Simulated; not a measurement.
**Cl: a trial structure relaxed**

Where does Cl go from the start given, trigonal selenium type (P3_121, No. 152)?

Computed with an electronic-structure code (DFT r2SCAN, scalar-relativistic, plane waves, PAW, unless a step's input says otherwise).

**1. Starting point**

It takes space group P3_121 (No. 152, trigonal). The conventional cell has a = 4.458 Å, b = 4.458 Å, c = 5.058 Å, α = 90.00°, β = 90.00°, γ = 120.00°. Cl (site symmetry 2) is surrounded by 2 Cl at 2.42 Å.

Coordinates:

```
Cl
1.0
     4.45796    0.00000    0.00000
    -2.22898    3.86071    0.00000
     0.00000    0.00000    5.05770
Cl
3
Direct
  0.22540 0.00000 0.33333
  0.00000 0.22540 0.66667
  0.77460 0.77460 0.00000
```

**2. Probe: one point at the start**

input.yaml

```yaml
crystal:
  lattice:
    - [4.4579584034, 0.0, 0.0]
    - [-2.2289792017, 3.8607052264, 0.0]
    - [0.0, 0.0, 5.0577030382]
  atoms:
    - { symbol: Cl, position: [0.2254, 0.0, 0.3333333333] }
    - { symbol: Cl, position: [0.0, 0.2254, 0.6666666667] }
    - { symbol: Cl, position: [0.7746, 0.7746, 0.0] }
basis:
  ecutwfc: 500
kpoints:
  mp_grid: { grid: [6, 6, 4] }
hamiltonian:
  xc: r2scan
scf:
  occupations: { method: gaussian, width: 0.1 }
  lower_state_search: "off"
output:
  forces: true
  stress: true
  eigenvalues: true
```

What it wrote, shortened:

```text
Warning: RAYON_NUM_THREADS=1 ignored (pool sized by the plan → 1); use --threads N
[...]
Pseudopotentials: kind: paw
Pseudopotential: Cl, paw, valence charge 7, recommended cutoff 500 eV (meta_gga), Cl.paw
Functional definition: r2SCAN
[...]
Crystal: 3 atoms, lattice volume = 87.047 Å³
Basis set: ecut = 500 eV, 2185 PW (Γ), exchange–correlation on 144×144×160 points (64 copies of the dense FFT grid, shifted against one another)
Bands: 15, of which v1, the nominal top of the filled ones, is band 11 counted from 1 (10 counted from 0)
Symmetry: 6 space group operations
Space group: P3121 (ITA 152), of the structure as read, at distance tolerance 4.4e-5 Å
k-points: 24 of 144 (time reversal used)
[...]
SCF iter   1: F=-3248.211809 eV  HF=-3248.225330 eV  |F-HF|=1.35e-2  |Δ(HF+E_count)|=         —  Δρ=1.01e-2  dr2=5.56e-2  dr2_τ=1.62e-2  ethr=1.77e-3  ⟨swp⟩=6.9  Hψ=2325  notcnv=0
[...]
SCF iter   7: F=-3248.221873 eV  HF=-3248.221873 eV  |F-HF|=1.64e-8  |Δ(HF+E_count)|=   3.42e-7  Δρ=2.79e-6  dr2=6.94e-9  dr2_τ=3.71e-10  ethr=4.76e-10  ⟨swp⟩=7.0  Hψ=1935  notcnv=0
[...]
SCF converged after 7 iterations
Free energy (F): -3248.221873 eV
[...]
E sigma→0 (E₀):  -3248.205776 eV
Entropy (-TS):   -0.032196 eV (-10.732 meV/atom)
Fermi energy:    1.007741 eV
[...]
--- Forces (eV/Å), atoms counted from 1 ---
  atom   1  Cl     0.18702390    -0.00000000     0.00000000
  atom   2  Cl    -0.09351195     0.16196745     0.00000000
  atom   3  Cl    -0.09351195    -0.16196745     0.00000000
[...]
--- Stress (GPa, compression-positive) ---
       -0.667711      -0.000000       0.000000
        0.000000      -0.667711      -0.000000
       -0.000000      -0.000000       7.345370
  P = ⅓ Tr σ = 2.0033 GPa (20.033 kbar)
--- Band table (eV; the first three rows and the last of 24) ---
  k-point 0: bands = ["-16.1554", "-13.6814", "-13.6814", "-3.7221", "-3.7221", "-3.0673", "-1.6955", "-1.6955", "-0.9597", "0.6929", "0.6929", "1.0279", "7.7000", "9.5113", "9.5113"]
[...]
```

Wall time 5.7 s (1 thread of an x86-64 CPU, shared host); peak memory 0.72 GiB.

Read-out: pressure 2.0 GPa, largest force 0.19 eV/Å, gap on this mesh none (metal). By this gap the next run takes a mesh of 12×12×10.

**3. Relaxing cell and atoms**

Edit input.yaml of step 2 so:

```diff
@@ -12,3 +12,3 @@
 kpoints:
-  mp_grid: { grid: [6, 6, 4] }
+  mp_grid: { grid: [12, 12, 10] }
 hamiltonian:
@@ -17,3 +17,2 @@
   occupations: { method: gaussian, width: 0.1 }
-  lower_state_search: "off"
 output:
@@ -22 +21,6 @@
   eigenvalues: true
+relax:
+  adjacent_minimum: "off"
+  f_tol: 0.01
+  max_steps: 80
+  cell: { stress_tol: 0.05 }
```

What it wrote:

```text
Warning: RAYON_NUM_THREADS=1 ignored (pool sized by the plan → 1); use --threads N
Engine: dft, x86_64-unknown-linux-gnu
[... 3 set-up lines as earlier in the session ...]
  parameter k0 = 0.174
  parameter k1 = 0.065
  parameter a1 = 4.9479
  exchange = r2scan_x(k0 = k0, k1 = k1, a1 = a1)
  correlation = r2scan_c
Crystal: 3 atoms, lattice volume = 87.047 Å³
Basis set: ecut = 500 eV, 2185 PW (Γ), exchange–correlation on 144×144×160 points (64 copies of the dense FFT grid, shifted against one another)
Bands: 15, of which v1, the nominal top of the filled ones, is band 11 counted from 1 (10 counted from 0)
[... 2 set-up lines as earlier in the session ...]
k-points: 162 of 1440 (time reversal used)
Non-local potential: Cl, projectors of the file, l = 0: 2, l = 1: 2, l = 2: 2
PAW form: soft (Blöchl's): semilocal exchange-correlation on the pseudo side does not see the compensation charge
PAW frozen core: Cl, regenerated for the run's functional (the file was generated under x = pbe(κ = 0.804, μ = 0.2195149727645171), c = pbe(β = 0.06672455060314922))
PAW one-centre angular grid: Cl, 302 points (default); XC on 160 Gauss nodes
Initial density: superposition of atomic densities (neutral atoms: chi_scale 0, normalization atom), corrected by the library's trained network
Initial wavefunctions: pseudopotential atomic-orbital guess
Functional: x = r2scan, c = r2scan; τ floored in thin density (d = 2e-4 eV/Å³)
SCF iter   1: F=—  HF=-3248.224755 eV  |F-HF|=—  |Δ(HF+E_count)|=         —  Δρ=1.03e-2  dr2=5.72e-2  dr2_τ=1.63e-2  ethr=1.77e-3  ⟨swp⟩=6.4  Hψ=14999  notcnv=0
preconditioner: auto → LDOS  [metal: Δε(μ)=0.006 eV  Ē_g=12.349 eV  σ=0.100 eV  W_gap=0.03  n_scr=20 (ndim 8)  ℏωp=18.2 eV  f_vac=0.088  D(μ)=5.99/eV (n_scr^D=70)  β→1.0]
SCF iter   2: F=—  HF=-3248.220346 eV  |F-HF|=—  |Δ(HF+E_count)|=   4.41e-3  Δρ=2.89e-3  dr2=5.20e-3  dr2_τ=4.65e-4  ethr=2.72e-4  ⟨swp⟩=2.2  Hψ=5605  notcnv=0
SCF iter   3: F=—  HF=-3248.220987 eV  |F-HF|=—  |Δ(HF+E_count)|=   6.41e-4  Δρ=1.14e-3  dr2=9.25e-4  dr2_τ=4.64e-5  ethr=2.47e-5  ⟨swp⟩=2.1  Hψ=3751  notcnv=0
SCF iter   4: F=—  HF=-3248.221146 eV  |F-HF|=—  |Δ(HF+E_count)|=   1.59e-4  Δρ=3.68e-4  dr2=1.71e-4  dr2_τ=5.26e-6  ethr=4.41e-6  ⟨swp⟩=2.0  Hψ=3667  notcnv=0
SCF iter   5: F=—  HF=-3248.221136 eV  |F-HF|=—  |Δ(HF+E_count)|=   9.59e-6  Δρ=1.01e-4  dr2=1.15e-5  dr2_τ=2.97e-7  ethr=8.13e-7  ⟨swp⟩=2.0  Hψ=3679  notcnv=0
SCF iter   6: F=—  HF=-3248.221138 eV  |F-HF|=—  |Δ(HF+E_count)|=   2.26e-6  Δρ=1.97e-5  dr2=3.85e-7  dr2_τ=1.49e-8  ethr=5.45e-8  ⟨swp⟩=2.0  Hψ=4081  notcnv=0
SCF iter   7: F=-3248.221139 eV  HF=-3248.221139 eV  |F-HF|=1.64e-8  |Δ(HF+E_count)|=   3.41e-7  Δρ=2.81e-6  dr2=6.77e-9  dr2_τ=3.80e-10  ethr=4.76e-10  ⟨swp⟩=7.0  Hψ=13199  notcnv=0
SCF 1 converged in 7 iterations: F = -3248.221139 eV  dr2 = 6.77e-9
relax step   1: F+E_penalty+E_count = -3248.22113877 eV  Δ(F+E_penalty+E_count) = +0.000e0 eV  max|allowed force component| = 1.753e-1 eV/Å  Δτ_max = 0.0000 Å  P = +2.014 GPa  Ω = 87.047 Å³  (7 SCF iters, dr2 threshold 1.00e-7 eV, accepted)
Crystal: 3 atoms, lattice volume = 89.294 Å³
Basis set: ecut = 500 eV, 2227 PW (Γ), exchange–correlation on 144×144×160 points (64 copies of the dense FFT grid, shifted against one another)
Initial density: handed on by an earlier stage of this run
Initial wavefunctions: those handed on with the density
iter 1 solved again at ethr=3.30e-5 eV; its pass at ethr=3.10e-3 eV (dr2=6.93e-3 eV) is discarded
SCF iter   1: F=—  HF=-3248.362695 eV  |F-HF|=—  |Δ(HF+E_count)|=         —  Δρ=3.75e-3  dr2=6.63e-3  dr2_τ=1.80e-2  ethr=3.30e-5  ⟨swp⟩=1.2  Hψ=18334  notcnv=0
preconditioner: auto → LDOS  [metal: Δε(μ)=0.001 eV  Ē_g=12.243 eV  σ=0.100 eV  W_gap=0.00  n_scr=20 (ndim 8)  ℏωp=18.0 eV  f_vac=0.082  D(μ)=5.45/eV (n_scr^D=58)  β→1.0]
SCF iter   2: F=—  HF=-3248.411150 eV  |F-HF|=—  |Δ(HF+E_count)|=   4.85e-2  Δρ=1.34e-3  dr2=1.24e-3  dr2_τ=4.19e-5  ethr=3.16e-5  ⟨swp⟩=2.0  Hψ=4860  notcnv=0
SCF iter   3: F=—  HF=-3248.411086 eV  |F-HF|=—  |Δ(HF+E_count)|=   6.39e-5  Δρ=3.78e-4  dr2=1.16e-4  dr2_τ=7.15e-6  ethr=5.91e-6  ⟨swp⟩=2.0  Hψ=3622  notcnv=0
SCF iter   4: F=—  HF=-3248.411143 eV  |F-HF|=—  |Δ(HF+E_count)|=   5.77e-5  Δρ=1.58e-4  dr2=2.44e-5  dr2_τ=1.57e-6  ethr=5.52e-7  ⟨swp⟩=2.1  Hψ=3899  notcnv=0
SCF iter   5: F=—  HF=-3248.411145 eV  |F-HF|=—  |Δ(HF+E_count)|=   1.38e-6  Δρ=3.33e-5  dr2=8.92e-7  dr2_τ=4.30e-8  ethr=1.16e-7  ⟨swp⟩=2.0  Hψ=3691  notcnv=0
SCF iter   6: F=-3248.411146 eV  HF=-3248.411146 eV  |F-HF|=2.18e-8  |Δ(HF+E_count)|=   7.93e-7  Δρ=6.71e-6  dr2=5.76e-8  dr2_τ=2.63e-9  ethr=1.43e-9  ⟨swp⟩=6.0  Hψ=12335  notcnv=0
SCF 2 converged in 6 iterations: F = -3248.411146 eV  dr2 = 5.76e-8
relax step   2: F+E_penalty+E_count = -3248.41114552 eV  Δ(F+E_penalty+E_count) = -1.900e-1 eV  max|allowed force component| = 2.622e-1 eV/Å  Δτ_max = 0.0128 Å  P = +0.743 GPa  Ω = 89.294 Å³  energy of the carried Pulay correction = -1.305e-4 eV  (6 SCF iters, dr2 threshold 3.00e-7 eV, accepted)
Crystal: 3 atoms, lattice volume = 91.326 Å³
Basis set: ecut = 500 eV, 2283 PW (Γ), exchange–correlation on 144×144×160 points (64 copies of the dense FFT grid, shifted against one another)
iter 1 solved again at ethr=5.95e-5 eV; its pass at ethr=3.10e-3 eV (dr2=1.25e-2 eV) is discarded
SCF iter   1: F=—  HF=-3248.573104 eV  |F-HF|=—  |Δ(HF+E_count)|=         —  Δρ=5.47e-3  dr2=1.23e-2  dr2_τ=8.24e-2  ethr=5.95e-5  ⟨swp⟩=1.2  Hψ=18487  notcnv=0
preconditioner: auto → LDOS  [metal: Δε(μ)=0.005 eV  Ē_g=12.263 eV  σ=0.100 eV  W_gap=0.03  n_scr=20 (ndim 8)  ℏωp=17.8 eV  f_vac=0.089  D(μ)=4.56/eV (n_scr^D=40)  β→1.0]
SCF iter   2: F=—  HF=-3248.639856 eV  |F-HF|=—  |Δ(HF+E_count)|=   6.68e-2  Δρ=1.40e-3  dr2=1.17e-3  dr2_τ=3.41e-5  ethr=5.87e-5  ⟨swp⟩=2.0  Hψ=4861  notcnv=0
SCF iter   3: F=—  HF=-3248.639957 eV  |F-HF|=—  |Δ(HF+E_count)|=   1.01e-4  Δρ=2.88e-4  dr2=6.04e-5  dr2_τ=6.35e-6  ethr=5.55e-6  ⟨swp⟩=2.4  Hψ=4245  notcnv=0
SCF iter   4: F=—  HF=-3248.640025 eV  |F-HF|=—  |Δ(HF+E_count)|=   6.82e-5  Δρ=1.28e-4  dr2=1.44e-5  dr2_τ=9.91e-7  ethr=2.88e-7  ⟨swp⟩=2.0  Hψ=3962  notcnv=0
SCF iter   5: F=—  HF=-3248.640026 eV  |F-HF|=—  |Δ(HF+E_count)|=   6.73e-7  Δρ=3.26e-5  dr2=9.98e-7  dr2_τ=4.43e-8  ethr=6.85e-8  ⟨swp⟩=2.0  Hψ=3676  notcnv=0
SCF iter   6: F=-3248.640027 eV  HF=-3248.640027 eV  |F-HF|=5.19e-8  |Δ(HF+E_count)|=   5.64e-7  Δρ=6.97e-6  dr2=4.48e-8  dr2_τ=4.68e-9  ethr=1.43e-9  ⟨swp⟩=6.0  Hψ=12131  notcnv=0
SCF 3 converged in 6 iterations: F = -3248.640027 eV  dr2 = 4.48e-8
relax step   3: F+E_penalty+E_count = -3248.64002669 eV  Δ(F+E_penalty+E_count) = -2.289e-1 eV  max|allowed force component| = 5.970e-1 eV/Å  Δτ_max = 0.0482 Å  P = +0.291 GPa  Ω = 91.326 Å³  energy of the carried Pulay correction = -2.456e-4 eV  (6 SCF iters, dr2 threshold 3.00e-7 eV, accepted)
[... from here on, the SCF cycles and remarks between the steps are left out ...]
relax step   4: F+E_penalty+E_count = -3248.96187984 eV  Δ(F+E_penalty+E_count) = -3.219e-1 eV  max|allowed force component| = 8.781e-1 eV/Å  Δτ_max = 0.0737 Å  P = +0.036 GPa  Ω = 93.229 Å³  energy of the carried Pulay correction = -3.511e-4 eV  (6 SCF iters, dr2 threshold 3.00e-7 eV, accepted)
relax step   5: F+E_penalty+E_count = -3249.39422853 eV  Δ(F+E_penalty+E_count) = -4.323e-1 eV  max|allowed force component| = 1.017e0 eV/Å  Δτ_max = 0.1020 Å  P = -0.177 GPa  Ω = 94.876 Å³  energy of the carried Pulay correction = -4.407e-4 eV  (6 SCF iters, dr2 threshold 3.00e-7 eV, accepted)
relax step   6: F+E_penalty+E_count = -3249.87566931 eV  Δ(F+E_penalty+E_count) = -4.814e-1 eV  max|allowed force component| = 9.371e-1 eV/Å  Δτ_max = 0.1295 Å  P = -0.504 GPa  Ω = 96.073 Å³  energy of the carried Pulay correction = -5.048e-4 eV  (6 SCF iters, dr2 threshold 3.00e-7 eV, accepted)
relax step   7: F+E_penalty+E_count = -3250.27961719 eV  Δ(F+E_penalty+E_count) = -4.039e-1 eV  max|allowed force component| = 3.131e-1 eV/Å  Δτ_max = 0.1902 Å  P = +0.061 GPa  Ω = 96.478 Å³  energy of the carried Pulay correction = -5.262e-4 eV  (7 SCF iters, dr2 threshold 3.00e-7 eV, accepted)
relax step   8: F+E_penalty+E_count = -3250.30643038 eV  Δ(F+E_penalty+E_count) = -2.681e-2 eV  max|allowed force component| = 1.092e-1 eV/Å  Δτ_max = 0.0775 Å  P = -1.658 GPa  Ω = 97.036 Å³  energy of the carried Pulay correction = -5.557e-4 eV  (6 SCF iters, dr2 threshold 3.00e-7 eV, accepted)
relax step   9: F+E_penalty+E_count = -3250.32955972 eV  Δ(F+E_penalty+E_count) = -2.313e-2 eV  max|allowed force component| = 6.320e-2 eV/Å  Δτ_max = 0.0236 Å  P = -0.581 GPa  Ω = 95.107 Å³  energy of the carried Pulay correction = -4.531e-4 eV  (5 SCF iters, dr2 threshold 3.00e-7 eV, accepted)
relax step  10: F+E_penalty+E_count = -3250.32585781 eV  Δ(F+E_penalty+E_count) = +3.702e-3 eV  max|allowed force component| = 1.364e-1 eV/Å  Δτ_max = 0.0767 Å  P = +0.442 GPa  Ω = 89.076 Å³  energy of the carried Pulay correction = -1.179e-4 eV  (6 SCF iters, dr2 threshold 3.00e-7 eV, rejected (line search))
relax step  11: F+E_penalty+E_count = -3250.33991104 eV  Δ(F+E_penalty+E_count) = -1.035e-2 eV  max|allowed force component| = 5.756e-3 eV/Å  Δτ_max = 0.0270 Å  P = -0.183 GPa  Ω = 91.492 Å³  energy of the carried Pulay correction = -2.549e-4 eV  (8 SCF iters, accepted)
relax step  12: F+E_penalty+E_count = -3250.34338310 eV  Δ(F+E_penalty+E_count) = -3.472e-3 eV  max|allowed force component| = 1.208e-2 eV/Å  Δτ_max = 0.0138 Å  P = +0.069 GPa  Ω = 87.908 Å³  energy of the carried Pulay correction = -5.036e-5 eV  (5 SCF iters, dr2 threshold 1.44e-7 eV, accepted)
relax step  13: F+E_penalty+E_count = -3250.34386187 eV  Δ(F+E_penalty+E_count) = -4.788e-4 eV  max|allowed force component| = 3.410e-2 eV/Å  Δτ_max = 0.0100 Å  P = +0.115 GPa  Ω = 86.758 Å³  energy of the carried Pulay correction = +1.703e-5 eV  (4 SCF iters, dr2 threshold 3.00e-7 eV, accepted)
relax step  14: F+E_penalty+E_count = -3250.34420790 eV  Δ(F+E_penalty+E_count) = -3.460e-4 eV  max|allowed force component| = 2.606e-3 eV/Å  Δτ_max = 0.0070 Å  P = +0.032 GPa  Ω = 86.694 Å³  energy of the carried Pulay correction = +2.082e-5 eV  (4 SCF iters, dr2 threshold 2.36e-7 eV, accepted)
relax step  15: F+E_penalty+E_count = -3250.34421934 eV  Δ(F+E_penalty+E_count) = -1.143e-5 eV  max|allowed force component| = 8.505e-5 eV/Å  Δτ_max = 0.0002 Å  P = +0.001 GPa  Ω = 86.691 Å³  energy of the carried Pulay correction = +2.099e-5 eV  (3 SCF iters, dr2 threshold 2.42e-8 eV, accepted)
relax step  16: F+E_penalty+E_count = -3250.34545086 eV  Δ(F+E_penalty+E_count) = -1.232e-3 eV  max|allowed force component| = 9.254e-4 eV/Å  Δτ_max = 0.0000 Å  P = +0.018 GPa  Ω = 86.691 Å³  stress off target by 5.08e-2 GPa  SCF on the basis re-selected at this cell (its energy is not comparable with the rows above)  (5 SCF iters)
relax step  17: F+E_penalty+E_count = -3250.34545224 eV  Δ(F+E_penalty+E_count) = -1.384e-6 eV  max|allowed force component| = 2.877e-5 eV/Å  Δτ_max = 0.0001 Å  P = +0.000 GPa  Ω = 86.718 Å³  energy of the carried Pulay correction = -1.566e-6 eV  (3 SCF iters, dr2 threshold 6.45e-9 eV, accepted)
iter 1 solved again at ethr=2.69e-7 eV; its pass at ethr=3.10e-3 eV (dr2=5.66e-5 eV) is discarded
SCF iter   1: F=—  HF=-3250.345456 eV  |F-HF|=—  |Δ(HF+E_count)|=         —  Δρ=8.43e-6  dr2=1.87e-9  dr2_τ=1.67e-10  ethr=2.69e-7  ⟨swp⟩=3.5  Hψ=22583  notcnv=0
eigensolver tolerance schedule: the retry pair's looser diagonalisation over-reported the residual by 30193.27 of it (diagonalisation noise at an unbounded share of the residual, at the tolerance the schedule requests for it); recorded, not acted on — ethr = c·dr2/N_el stays at c = 1.0e-1
preconditioner: auto → Resta (q_TF=auto, 2.154 Å⁻¹)  ε∞=2.9  [insulator: Δε(μ)=0.326 eV  Ē_g=13.227 eV  σ=0.100 eV  W_gap=0.97  n_scr=22 (ndim 8)  ℏωp=18.3 eV  f_vac=0.060  D(μ)=0.06/eV (n_scr^D=0)  ε∞_Penn≈2.9]
SCF iter   2: F=—  HF=-3250.345454 eV  |F-HF|=—  |Δ(HF+E_count)|=   2.15e-6  Δρ=4.22e-6  dr2=4.11e-10  dr2_τ=4.07e-9  ethr=8.92e-12  ⟨swp⟩=3.7  Hψ=5491  notcnv=0
SCF iter   3: F=—  HF=-3250.345454 eV  |F-HF|=—  |Δ(HF+E_count)|=   3.65e-7  Δρ=5.85e-7  dr2=2.09e-11  dr2_τ=7.71e-11  ethr=1.00e-12  ⟨swp⟩=6.1  Hψ=15640  notcnv=0
SCF iter   4: F=-3250.345454 eV  HF=-3250.345454 eV  |F-HF|=3.64e-11  |Δ(HF+E_count)|=   6.50e-9  Δρ=7.35e-8  dr2=2.39e-12  dr2_τ=5.74e-13  ethr=1.00e-12  ⟨swp⟩=5.0  Hψ=9676  notcnv=0
SCF 18 converged in 4 iterations: F = -3250.345454 eV  dr2 = 2.39e-12
relax step  18: F+E_penalty+E_count = -3250.34545353 eV  Δ(F+E_penalty+E_count) = -1.287e-6 eV  max|allowed force component| = 3.978e-5 eV/Å  Δτ_max = 0.0000 Å  P = -0.000 GPa  Ω = 86.718 Å³  stress off target by 4.74e-4 GPa  SCF on the basis re-selected at this cell (its energy is not comparable with the rows above)  (4 SCF iters)
basis re-selected at this cell: Δ(F+E_penalty+E_count) = -1.287e-6 eV, ΔP = -0.000 GPa vs the last step (what re-selecting the basis moved, of the pressure what is left beyond the Pulay correction that the steps carried, after the strain that the cell walked since its last selection, with what the two solves' SCF thresholds leave and, on support functions, any second-order correction that the steps lacked; it is no measure of the basis error at this ecutwfc). This SCF's stress stands 4.74e-4 GPa from its target on what of the cell is left free (relax.cell.stress_tol is 5.00e-2 GPa) and its largest allowed force component is 3.98e-5 eV/Å (relax.f_tol is 1.00e-2 eV/Å): within both
SCF converged after 4 iterations
Free energy (F): -3250.345454 eV
Harris-Foulkes:  -3250.345454 eV  (|F-HF|=3.64e-11)
Internal energy: -3250.345162 eV  (E = F + TS)
E sigma→0 (E₀):  -3250.345308 eV
Entropy (-TS):   -0.000292 eV (-0.097 meV/atom)
Fermi energy:    0.629419 eV
--- Per-component energies (eV) ---
  E_band       = -123.165601
  E_kinetic    = 475.992638
  E_local      = -850.295191  (includes V_loc(G=0)·N_el)
  E_nonlocal   = 85.500776
  E_hartree    = 263.716627
  E_xc         = -308.491798
  E_vxc        = -399.596106  (∫ρ·V_xc dr)
  E_paw        = -1997.731075  (= ΣΔE_a)
  E_vpaw       = 16.150376  (= ΣTr[D̂ρ^β])
  E_aug_tail   = 0.000115  (compensation charges beyond the density's cutoff)
  E_vtau       = 21.648524  (kinetic-family band-sum trace: ∫τ·v_τ [+ j·A + Jᵃ·Aᵃ] dr)
  E_ewald      = -918.628034
  E_core_change = -0.409220  (= ΣΔE_core)
  E_smearing   = -0.000292  (= −TS)
  E_closure    = 0.000000  (closes the sum)
  Σ components = -3250.345454   (vs F -3250.345454, Δ=0.00e0)
--- Forces (eV/Å), atoms counted from 1 ---
  atom   1  Cl    -0.00003978    -0.00000000     0.00000000
  atom   2  Cl     0.00001989    -0.00003445    -0.00000000
  atom   3  Cl     0.00001989     0.00003445     0.00000000
  max |Σ_I F_I| component: 4.63e-18 eV/Å
--- Stress (GPa, compression-positive) ---
       -0.000286      -0.000000      -0.000000
       -0.000000      -0.000286       0.000000
       -0.000000       0.000000       0.000474
  P = ⅓ Tr σ = -0.0000 GPa (-0.000 kbar)
--- Band table (eV; the first three rows and the last of 162) ---
  k-point 0: bands = ["-16.8085", "-14.1199", "-14.1199", "-4.0756", "-4.0756", "-2.1172", "-2.1172", "-0.9484", "-0.5003", "-0.1893", "-0.1893", "4.7887", "6.6923", "9.3077", "9.3077"]
  k-point 1: bands = ["-16.7795", "-14.5884", "-13.6391", "-4.8442", "-3.3667", "-2.1713", "-1.9162", "-1.0823", "-0.5213", "-0.3849", "0.1476", "4.6346", "6.7250", "8.7798", "9.9091"]
  k-point 2: bands = ["-16.6929", "-15.0286", "-13.1720", "-5.5704", "-2.8542", "-2.1385", "-1.4796", "-1.3275", "-0.8413", "-0.1996", "0.4931", "4.2049", "6.8201", "8.3309", "10.5624"]
  k-point 161: bands = ["-15.8941", "-15.8941", "-12.2604", "-6.6019", "-2.9944", "-2.9944", "-2.6601", "-2.4810", "-0.4843", "-0.4843", "2.0369", "2.0369", "10.2322", "10.2322", "10.7429"]
--- Relaxed structure (16 steps of the walk, 15 accepted, 2 SCFs on fresh bases) ---
  F+E_penalty+E_count = -3250.34545353 eV   max|allowed force component| = 3.978e-5 eV/Å   (the final SCF, on the basis selected at the relaxed cell)
  cell:  # Å, volume = 86.7180 Å³
    - [3.8958855283787104, -2.583032715990231e-33, 4.13285234558437e-33]
    - [-1.9479427641893552, 3.3739358378121236, -6.783454998596029e-32]
    - [-1.2894363164932292e-32, -7.326437138690407e-32, 6.597297135972974]
  atoms:
    - { symbol: Cl, position: [0.08643493290001385, -4.499131968518075e-19, 0.33333333333333326] }
    - { symbol: Cl, position: [9.444762053902733e-33, 0.08643493290001385, 0.6666666666666665] }
    - { symbol: Cl, position: [0.913565067099986, 0.9135650670999859, 1.1908203457587835e-33] }
```

It took 6.7 min on 1 thread of an x86-64 CPU, shared host; peak memory 0.92 GiB.

Step by step:

```csv
step,E - E(step 1) (eV/cell),largest force component (eV/Å),pressure (GPa),volume (Å³)
1,0.0000,0.1753,2.01,87.05
2,-0.1900,0.2622,0.74,89.29
3,-0.4189,0.5970,0.29,91.33
4,-0.7407,0.8781,0.04,93.23
5,-1.1731,1.0170,-0.18,94.88
6,-1.6545,0.9371,-0.50,96.07
7,-2.0585,0.3131,0.06,96.48
8,-2.0853,0.1092,-1.66,97.04
9,-2.1084,0.0632,-0.58,95.11
10,-2.1047,0.1364,0.44,89.08
11,-2.1188,0.0058,-0.18,91.49
12,-2.1222,0.0121,0.07,87.91
13,-2.1227,0.0341,0.12,86.76
14,-2.1231,0.0026,0.03,86.69
15,-2.1231,0.0001,0.00,86.69
16,-2.1243,0.0009,0.02,86.69
17,-2.1243,0.0000,0.00,86.72
18,-2.1243,0.0000,0.00,86.72
```

Step 1 is the start. Steps 16, 18 each repeat the geometry before them on a plane-wave basis chosen anew, so the energy can jump there without any move. The walk judges its steps with a correction for the finite basis (Pulay term) that this column leaves out, so accepted steps can climb here and lower ones be refused.

|  | before | after | change |
| --- | --- | --- | --- |
| a (Å) | 4.458 | 3.896 | -12.6 % |
| b (Å) | 4.458 | 3.896 | -12.6 % |
| c (Å) | 5.058 | 6.597 | +30.4 % |
| volume (Å³/atom) | 29.02 | 28.91 | -0.4 % |
| shortest distance (Å) | 2.423 | 2.275 | -6.1 % |
| space group (0.01 Å) | P3_121 | P3_121 | same |

The run keeps the 6 symmetry operations of the start, so it could not have lowered the symmetry.

[end of part 1 of 2]
